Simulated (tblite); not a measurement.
# GFN1-xTB run of BSiNH5Cl (SMILES B[SiH](N)Cl)

What is the energy difference between two shapes of BSiNH5Cl at GFN1-xTB? Input form: a Python script.

The calculation is run with tblite 0.8.0.

30 further runs of the same task are left out: 30 set aside as unsound or not needed.

### Step 1. The structure to begin with

BSiNH5Cl has 9 atoms, charge 0, and is taken as a singlet. SMILES: `B[SiH](N)Cl`. Geometry: optimised at GFN1-xTB. This is one conformer, not always the lowest.

Bond lengths: B1–Si2 1.986 Å, Si2–N3 1.733 Å, Si2–Cl4 2.018 Å, B1–H5 1.199 Å, B1–H6 1.202 Å, Si2–H7 1.452 Å, N3–H8 1.007 Å, N3–H9 1.008 Å. Some angles: B1–Si2–N3 104.1°, B1–Si2–Cl4 113.8°, N3–Si2–Cl4 107.6°, B1–Si2–H7 116.3°, N3–Si2–H7 105.7°, Cl4–Si2–H7 108.5°, Si2–B1–H5 125.8°, Si2–B1–H6 122.3°, Si2–N3–H8 125.3°, Si2–N3–H9 124.8°.

### Step 2. The harmonic vibrations at GFN1-xTB

input.xyz

```xyz
9

B     -0.533766     1.360162    -0.629091
Si     0.245252    -0.464387    -0.537372
N      0.424242    -0.763226     1.160289
Cl    -0.954891    -1.902808    -1.288774
H      0.085720     2.385776    -0.681655
H     -1.696852     1.573439    -0.410653
H      1.571350    -0.626894    -1.106695
H      1.124912    -0.348297     1.753451
H     -0.265967    -1.213755     1.740500
```

xtb_job.py

```python
import json
import numpy as np
from tblite.interface import Calculator
from tblite.interface import symbols_to_numbers
from ase.data import atomic_masses

symbols = list(map(str, np.loadtxt("input.xyz", skiprows=2, usecols=0, dtype=str, ndmin=1)))
numbers = np.array(symbols_to_numbers(symbols))
positions = np.loadtxt("input.xyz", skiprows=2, usecols=(1, 2, 3), ndmin=2) / 0.529177210903

xtb = Calculator("GFN1-xTB", numbers, positions, charge=0, uhf=0)
xtb.set("verbosity", 0)
xtb.set("accuracy", 0.01)
result = xtb.singlepoint()
h = 0.005  # bohr
n = positions.size
H, D = np.zeros((n, n)), np.zeros((n, 3))
for a in range(n):
    g, d = [], []
    for sign in (1, -1):
        x = positions.ravel().copy()
        x[a] += sign * h
        xtb.update(x.reshape(-1, 3))
        y = xtb.singlepoint()
        g.append(y.get('gradient').ravel())
        d.append(y.get('dipole'))
    H[a], D[a] = (g[0] - g[1]) / (2 * h), (d[0] - d[1]) / (2 * h)
mass = np.repeat(atomic_masses[numbers], 3)
H = (H + H.T) / 2 / np.sqrt(np.outer(mass, mass))
# project out translations and rotations
com = positions - atomic_masses[numbers] @ positions / atomic_masses[numbers].sum()
T = [np.tile(v, len(numbers)) for v in np.eye(3)] + [np.cross(com, v).ravel() for v in np.eye(3)]
U, sv, _ = np.linalg.svd((np.array(T) * np.sqrt(mass)).T)
Q = U[:, (sv > 1e-3 * sv.max()).sum():]
w, V = np.linalg.eigh(Q.T @ H @ Q)
freq = np.sign(w) * np.sqrt(np.abs(w)) * 5140.487
inten = (((Q @ V).T / np.sqrt(mass)) @ D) ** 2
inten = inten.sum(axis=1) * 974.88
print(f"E = {result.get('energy'):.8f} Eh, max gradient {np.abs(result.get('gradient')).max():.2e} Eh/bohr")
print("mode   frequency/cm^-1   IR/(km/mol)")
for i, (v, s) in enumerate(zip(freq, inten), 1):
    print(f"{i:4d} {v:14.2f} {s:14.3f}")
zpe = freq[freq > 0].sum() / 2 / 219474.63
print(f"imaginary modes: {(freq < -10).sum()}, zero-point energy {zpe:.6f} Eh = {zpe * 627.5095:.4f} kcal/mol")
out = {k: np.asarray(result.get(k)).tolist() for k in ("energy", "gradient", "charges", "dipole", "orbital-energies", "orbital-occupations")}
out.update(symbols=symbols, positions=(positions * 0.529177210903).tolist(), frequencies=freq.tolist(), intensities=inten.tolist(), zpe=zpe)
json.dump(out, open("results.json", "w"))
```

Command:

```bash
$ python xtb_job.py
```

The log of the run:

```text
E = -13.47138779 Eh, max gradient 2.52e-05 Eh/bohr
mode   frequency/cm^-1   IR/(km/mol)
   1         108.16          1.183
   2         148.60          0.992
   3         187.22          8.733
   4         223.53          6.199
   5         237.58         10.125
   6         515.16        214.915
   7         535.01        121.543
   8         555.35         17.409
   9         614.85        153.022
  10         678.82         47.834
  11         726.67        206.462
  12         740.65        252.519
  13         781.64        119.828
  14         809.03        109.852
  15        1237.15         33.973
  16        1518.59        110.468
  17        2190.92        260.469
  18        2436.52        139.173
  19        2464.12        209.281
  20        3474.09          9.910
  21        3529.76          0.254
imaginary modes: 0, zero-point energy 0.054023 Eh = 33.9000 kcal/mol
```

It took 1.2 s on 1 thread of Intel Xeon at 2.50GHz (Skylake/Cascade Lake), shared host.

### Step 3. The distorted shape: energy and gradient at GFN1-xTB

geom.xyz

```xyz
9

B      0.022917     1.127348    -1.214386
Si     1.023727    -0.532722    -0.976546
N      1.149477    -0.981612     0.685384
Cl     0.002417    -1.970572    -2.083426
H      0.212277     1.817358    -2.138076
H     -1.482200     1.729470     0.126840
H      2.408527    -0.691512    -1.436196
H      1.630697    -1.826152     0.950404
H      0.383737    -0.812492     1.317154
```

calc.py

```python
# GFN1-xTB energy and gradient
import json
import numpy as np
from tblite.interface import Calculator
from tblite.interface import symbols_to_numbers

symbols = list(map(str, np.loadtxt("geom.xyz", skiprows=2, usecols=0, dtype=str, ndmin=1)))
numbers = np.array(symbols_to_numbers(symbols))
positions = np.loadtxt("geom.xyz", skiprows=2, usecols=(1, 2, 3), ndmin=2) / 0.52917721

tb = Calculator("GFN1-xTB", numbers, positions, charge=0, uhf=0)
tb.set("accuracy", 0.1)
tb.add("spin-polarization", 1.0)
res = tb.singlepoint()

print(f"Energy: {res.get('energy'):.8f} Eh")
eps = np.atleast_2d(res.get("orbital-energies")) * 27.211386
occ = np.atleast_2d(res.get("orbital-occupations"))
filled = occ.sum(axis=0) if eps.shape[0] == 1 else occ[0]
homo = np.nonzero(filled > 0.5)[0].max()
print("  MO   occupation   energy/eV")
for i in range(max(0, homo - 4), min(eps.shape[1], homo + 5)):
    print(f"{i + 1:4d} {filled[i]:10.4f} {eps[0, i]:12.4f}")
mu = res.get("dipole") * 2.541746
print(f"dipole: {np.linalg.norm(mu):.4f} D, components " + " ".join(f"{c:.4f}" for c in mu))
q = res.get("charges")
g = res.get("gradient")
print("atom     charge      dE/dx        dE/dy        dE/dz   (Eh/bohr)")
for i, s in enumerate(symbols):
    print(f"{s:<2}{i + 1:<3} {q[i]:9.4f} {g[i, 0]:12.7f} {g[i, 1]:12.7f} {g[i, 2]:12.7f}")
print(f"gradient norm {np.linalg.norm(g):.6f} Eh/bohr")
out = {k: np.asarray(res.get(k)).tolist() for k in ("energy", "gradient", "charges", "dipole", "orbital-energies", "orbital-occupations")}
out.update(symbols=symbols, positions=(positions * 0.529177210903).tolist())
json.dump(out, open("results.json", "w"))
```

Command:

```bash
$ python calc.py
```

The log of the run:

```text
------------------------------------------------------------
  cycle        total energy    energy error   density error
------------------------------------------------------------
      1     -13.29699446008  -1.3392985E+01   3.6245168E-01
      2     -13.35402470022  -5.7030240E-02   2.1506662E-01
      3     -13.34491003742   9.1146628E-03   1.0206873E-01
      4     -13.37035603762  -2.5446000E-02   2.4532948E-02
      5     -13.37108952637  -7.3348874E-04   3.7130969E-03
      6     -13.37116781417  -7.8287809E-05   1.8765330E-03
      7     -13.37117298233  -5.1681564E-06   5.3153812E-04
      8     -13.37117399702  -1.0146854E-06   3.8568511E-05
      9     -13.37117399559   1.4223769E-09   2.4640199E-05
     10     -13.37117399807  -2.4801174E-09   3.4409541E-06
     11     -13.37117399808  -8.6455287E-12   2.3260392E-06
     12     -13.37117399810  -2.1973534E-11   6.6292639E-07
------------------------------------------------------------

 total:                                   0.022 sec
Energy: -13.37117400 Eh
  MO   occupation   energy/eV
   8     1.0000     -13.0664
   9     1.0000     -12.4938
  10     1.0000     -11.9530
  11     1.0000     -11.3657
  12     1.0000     -10.9771
  13     0.0000      -8.7342
  14     0.0000      -7.6872
  15     0.0000      -3.7390
  16     0.0000      -3.4852
dipole: 1.4780 D, components 1.0280 0.0628 1.0601
atom     charge      dE/dx        dE/dy        dE/dz   (Eh/bohr)
B 1      0.1922    0.0273416   -0.0060864   -0.0358050
Si2      0.2946    0.0001337    0.0205002    0.0007110
N 3     -0.5025    0.0067464    0.0012558    0.0079704
Cl4     -0.1468   -0.0039986   -0.0101830   -0.0042794
H 5     -0.0624    0.0087407   -0.0148219    0.0053542
H 6     -0.1395   -0.0407039    0.0165888    0.0378677
H 7     -0.0624    0.0058591   -0.0057943   -0.0001585
H 8      0.2148   -0.0020225   -0.0009405   -0.0052450
H 9      0.2120   -0.0020965   -0.0005188   -0.0064154
gradient norm 0.081074 Eh/bohr
```

It took 0.37 s on 1 thread of Intel Xeon at 2.50GHz (Skylake/Cascade Lake), shared host.

### Step 4. Results

At GFN1-xTB:

| quantity | value |
| --- | --- |
| first shape: total energy | -13.47139 Eh |
| first shape: dipole moment | 2.56 D |
| first shape: HOMO energy | -10.83 eV |
| first shape: LUMO energy | -8.10 eV |
| first shape: HOMO–LUMO gap | 2.74 eV |
| first shape: largest force on an atom | 0.002 eV/Å |
| first shape: lowest harmonic wavenumber | 108 cm⁻¹ |
| first shape: highest harmonic wavenumber | 3530 cm⁻¹ |
| first shape: zero-point energy | 141.8 kJ/mol |
| distorted shape: total energy | -13.37117 Eh |
| distorted shape: dipole moment | 1.48 D |
| distorted shape: HOMO energy | -10.98 eV |
| distorted shape: LUMO energy | -8.73 eV |
| distorted shape: HOMO–LUMO gap | 2.24 eV |
| distorted shape: largest force on an atom | 2.983 eV/Å |
| energy change with the atoms displaced | 2.727 eV |

**Reading.** With the atoms displaced the energy rises by 2.73 eV (263 kJ/mol). All 21 modes (first shape) are real, so the shape is a minimum at this level.
